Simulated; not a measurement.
# H2S2 (SMILES SS): BLYP/def2-TZVPP

Aim: the electronic atomisation energy of H2S2 at BLYP/def2-TZVPP, from 3 runs. 

The results are computed with an electronic-structure code.

32 further runs of the same task are left out: 32 set aside as unsound or not needed.

## (1) Starting point

H2S2: 4 atoms, total charge 0, spin state singlet. SMILES: `SS`. The coordinates come from a PBE0-D4/def2-TZVP relaxation.

Bond lengths: S1–S2 2.046 Å, S1–H3 1.347 Å, S2–H4 1.347 Å. Angles: S1–S2–H4 98.6°, S2–S1–H3 98.6°.

## (2) A single-point energy at BLYP/def2-TZVPP

Input file in.yaml:

```yaml
crystal:
  periodic: [false, false, false]
  atoms:
    - {symbol: S, position_ang: [0.784480, -0.789210, 0.166690]}
    - {symbol: S, position_ang: [0.060220, 1.121560, 0.067360]}
    - {symbol: H, position_ang: [-0.225420, -1.352590, 0.856880]}
    - {symbol: H, position_ang: [-0.619290, 1.020250, -1.090950]}
basis:
  gaussian:
    orbitals: def2-TZVPP
hamiltonian:
  xc: {name: BLYP}
accuracy: high
output: {orbitals: {seedname: orbitals}}
```

Started as:

```
dft run in.yaml --threads 1 --pin off --max-ram 3480MiB --events-out events.jsonl --progress --plain --runs-dir runs
```

The log of the run:

```text
Warning: RAYON_NUM_THREADS=1 ignored (pool sized by the plan → 1); use --threads N
Functional definition: BLYP
  name "BLYP"
  parameter beta = 0.0042
  parameter a = 0.04918
  parameter b = 0.132
  parameter c = 0.2533
  parameter d = 0.349
  exchange = b88_x(beta = beta)
  correlation = lyp_c(a = a, b = b, c = c, d = d)
1799 factors; integrals over basis functions are off by at most 3.8e-9 eV
mean field evaluation 1: about -21703.1781 eV, gradient 1.7e1 eV
mean field evaluation 2: about -21703.2206 eV, gradient 1.8e1 eV
mean field evaluation 4: about -21703.9789 eV, gradient 1.2e0 eV
mean field evaluation 8: about -21703.9758 eV, gradient 1.2e-2 eV
mean field evaluation 16: about -21703.9758 eV, gradient 9.2e-6 eV
mean field -21703.97578856 eV, -797.6063987464 hartree, gradient 9.0e-9 eV, S^2 0.000000; 0 other end points of the search recorded, 0 dependent functions left out
reference -21703.97583060 eV, -797.6064002914 hartree; 17, 17 occupied and 95, 95 virtual orbitals, 1799 factors
Total energy: -21703.97583060 eV, -797.6064002914 hartree
```

Run time: 3.9 s. Hardware: 1 thread of Arm Neoverse V2, shared host; peak memory 0.23 GiB.

## (3) The H atom, same level

Input file input.yaml:

```yaml
crystal:
  periodic: [false, false, false]
  atoms:
    - symbol: H
      position_ang: [0.000000, 0.000000, 0.000000]
basis:
  gaussian:
    orbitals: def2-TZVPP
magnetization:
  spin_polarized: true
  initial_magnetization: 1
hamiltonian:
  xc: {name: BLYP}
accuracy: high
```

Run the same way, it converges to -0.49755 Eh (log not shown).

## (4) The S atom at the same level

Input file job.yaml:

```yaml
crystal:
  periodic: [false, false, false]
  atoms:
    - {symbol: S, position_ang: [0.000000, 0.000000, 0.000000]}
basis:
  gaussian: {orbitals: def2-TZVPP}
magnetization: {spin_polarized: true, initial_magnetization: 2}
hamiltonian: {xc: {name: BLYP}}
accuracy: high
```

Run the same way, it converges to -398.11619 Eh (log not shown).

## (5) Results

Level: BLYP/def2-TZVPP.

```
                     quantity          value
       molecule: total energy  -797.60640 Eh
        molecule: HOMO energy       -6.11 eV
        molecule: LUMO energy       -1.78 eV
      molecule: HOMO–LUMO gap        4.33 eV
         H atom: total energy    -0.49755 Eh
                 H atom: ⟨S²⟩          0.750
         S atom: total energy  -398.11619 Eh
                 S atom: ⟨S²⟩          2.003
electronic atomisation energy      10.311 eV
```

**Reading.** Taking the molecule apart into free atoms costs 10.31 eV (995 kJ/mol), before zero-point energy and without spin-orbit coupling.
